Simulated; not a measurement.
# C6H7N (4-methylpyridine) at r2SCAN/6-31G(d) (spherical functions)

What is the vertical singlet–triplet gap of C6H7N (4-methylpyridine) at r2SCAN/6-31G* (spherical functions)? 

The results are computed with an electronic-structure code.

48 further runs of the same task are left out: 48 set aside as unsound or not needed. Runs told in other sessions of the task aren't counted.

## 1. Starting point

C6H7N: 14 atoms, total charge 0, spin state singlet. As SMILES, `Cc1ccncc1`. Geometry: relaxed at PBE0-D4/def2-TZVP.

Bond lengths: C1–C2 1.495 Å, C2–C3 1.390 Å, C3–C4 1.386 Å, C4–N5 1.328 Å, N5–C6 1.328 Å, C2–C7 1.390 Å, C6–C7 1.386 Å, C1–H8 1.091 Å, C1–H9 1.094 Å, C1–H10 1.091 Å, C3–H11 1.085 Å, C4–H12 1.087 Å, C6–H13 1.087 Å, C7–H14 1.085 Å. Some angles: C1–C2–C3 121.6°, C1–C2–C7 121.6°, C3–C2–C7 116.7°, C2–C3–C4 119.5°, C3–C4–N5 123.8°, C4–N5–C6 116.7°, N5–C6–C7 123.8°, C2–C7–C6 119.5°, C2–C1–H8 111.4°, C2–C1–H9 110.4°.

## 2. A single-point energy at r2SCAN/6-31G(d) (spherical functions)

File job.yaml:

```yaml
basis:
  gaussian:
    orbitals: 6-31G_st_-spherical.json
crystal:
  periodic: [false, false, false]
  atoms:
    - {symbol: C, position_ang: [0.541870, -1.232740, 1.488780]}
    - {symbol: C, position_ang: [0.150090, -0.318230, 0.372420]}
    - {symbol: C, position_ang: [-0.655680, -0.749850, -0.674620]}
    - {symbol: C, position_ang: [-1.013820, 0.143300, -1.671650]}
    - {symbol: N, position_ang: [-0.630010, 1.414730, -1.698780]}
    - {symbol: C, position_ang: [0.142690, 1.825770, -0.699580]}
    - {symbol: C, position_ang: [0.554800, 1.011070, 0.342840]}
    - {symbol: H, position_ang: [0.605970, -2.268320, 1.150840]}
    - {symbol: H, position_ang: [-0.200610, -1.195020, 2.291820]}
    - {symbol: H, position_ang: [1.503460, -0.947210, 1.918320]}
    - {symbol: H, position_ang: [-1.001930, -1.776910, -0.717720]}
    - {symbol: H, position_ang: [-1.642380, -0.185140, -2.495360]}
    - {symbol: H, position_ang: [0.455190, 2.866310, -0.732270]}
    - {symbol: H, position_ang: [1.190340, 1.412240, 1.124970]}
hamiltonian:
  xc: r2scan
accuracy: high
output:
  orbitals: {seedname: orbitals}
```

The basis set 6-31G* is read from a file made from the Basis Set Exchange's data (not shown).

Launch:

```console
$ dft run job.yaml --threads 1 --pin off --max-ram 3480MiB --events-out events.jsonl --progress --plain --runs-dir runs
```

Log:

```text
Warning: RAYON_NUM_THREADS=1 ignored (pool sized by the plan → 1); use --threads N
Functional definition: r2SCAN
  name "r2SCAN"
  parameter k0 = 0.174
  parameter k1 = 0.065
  parameter a1 = 4.9479
  exchange = r2scan_x(k0 = k0, k1 = k1, a1 = a1)
  correlation = r2scan_c
2824 factors; integrals over basis functions are off by at most 3.2e-9 eV
mean field evaluation 1: about -7813.1506 eV, gradient 5.6e1 eV
mean field evaluation 2: about -7810.3516 eV, gradient 6.6e1 eV
mean field evaluation 4: about -7821.1030 eV, gradient 5.2e0 eV
mean field evaluation 8: about -7821.1593 eV, gradient 1.7e-1 eV
mean field evaluation 16: about -7821.1593 eV, gradient 1.9e-5 eV
mean field -7821.15931850 eV, -287.4223035827 hartree, gradient 4.3e-8 eV, S^2 0.000000; 0 other end points of the search recorded, 0 dependent functions left out
reference -7821.15931908 eV, -287.4223036040 hartree; 25, 25 occupied and 87, 87 virtual orbitals, 2824 factors
Total energy: -7821.15931908 eV, -287.4223036040 hartree
```

Run time: 26 s. Hardware: 1 thread of Arm Neoverse V1, shared host; peak memory 0.46 GiB.

## 3. The triplet, same level

File in.yaml:

```yaml
basis:
  gaussian: {orbitals: 6-31G_st_-spherical.json}
crystal:
  periodic: [false, false, false]
  atoms:
    - {symbol: C, position_ang: [0.541870, -1.232740, 1.488780]}
    - {symbol: C, position_ang: [0.150090, -0.318230, 0.372420]}
    - {symbol: C, position_ang: [-0.655680, -0.749850, -0.674620]}
    - {symbol: C, position_ang: [-1.013820, 0.143300, -1.671650]}
    - {symbol: N, position_ang: [-0.630010, 1.414730, -1.698780]}
    - {symbol: C, position_ang: [0.142690, 1.825770, -0.699580]}
    - {symbol: C, position_ang: [0.554800, 1.011070, 0.342840]}
    - {symbol: H, position_ang: [0.605970, -2.268320, 1.150840]}
    - {symbol: H, position_ang: [-0.200610, -1.195020, 2.291820]}
    - {symbol: H, position_ang: [1.503460, -0.947210, 1.918320]}
    - {symbol: H, position_ang: [-1.001930, -1.776910, -0.717720]}
    - {symbol: H, position_ang: [-1.642380, -0.185140, -2.495360]}
    - {symbol: H, position_ang: [0.455190, 2.866310, -0.732270]}
    - {symbol: H, position_ang: [1.190340, 1.412240, 1.124970]}
magnetization: {spin_polarized: true, initial_magnetization: 2}
hamiltonian: {xc: r2scan}
accuracy: high
output: {orbitals: {seedname: orbitals}}
```

The basis set 6-31G* is read from a file made from the Basis Set Exchange's data (not shown).

Launch:

```console
$ dft run in.yaml --threads 1 --pin off --max-ram 3480MiB --events-out events.jsonl --progress --plain --runs-dir runs
```

Log, shortened:

```text
Warning: RAYON_NUM_THREADS=1 ignored (pool sized by the plan → 1); use --threads N
[... 7 set-up lines as earlier in the session ...]
2824 factors; integrals over basis functions are off by at most 3.2e-9 eV
mean field evaluation 1: about -7807.4425 eV, gradient 4.2e1 eV
mean field evaluation 2: about -7789.5474 eV, gradient 7.2e1 eV
mean field evaluation 4: about -7815.0239 eV, gradient 1.9e1 eV
mean field evaluation 8: about -7816.8897 eV, gradient 1.1e0 eV
mean field evaluation 16: about -7816.8853 eV, gradient 5.5e-3 eV
mean field evaluation 32: about -7816.8853 eV, gradient 1.9e-5 eV
mean field evaluation 64: about -7816.8352 eV, gradient 2.2e0 eV
mean field evaluation 96: about -7816.8539 eV, gradient 7.2e-1 eV
mean field -7816.88528517 eV, -287.2652357549 hartree, gradient 8.3e-8 eV, S^2 2.030281; 10 other end points of the search recorded, 0 dependent functions left out
reference -7816.88528642 eV, -287.2652358009 hartree; 26, 24 occupied and 86, 88 virtual orbitals, 2824 factors
Total energy: -7816.88528642 eV, -287.2652358009 hartree
```

It took 2.3 min on 1 thread of Arm Neoverse V1, shared host; peak memory 0.7 GiB.

## 4. Outcome

Level: r2SCAN/6-31G* (spherical functions).

| quantity | value |
| --- | --- |
| singlet: total energy | -287.42230 Eh |
| singlet: HOMO energy | -5.82 eV |
| singlet: LUMO energy | -1.10 eV |
| singlet: HOMO–LUMO gap | 4.72 eV |
| triplet: total energy | -287.26524 Eh |
| triplet: HOMO energy (highest over α and β) | -1.92 eV |
| triplet: ⟨S²⟩ | 2.030 |
| vertical energy of the triplet above the singlet | 4.274 eV |

At this shape the triplet lies 4.27 eV (99 kcal/mol) above the singlet.
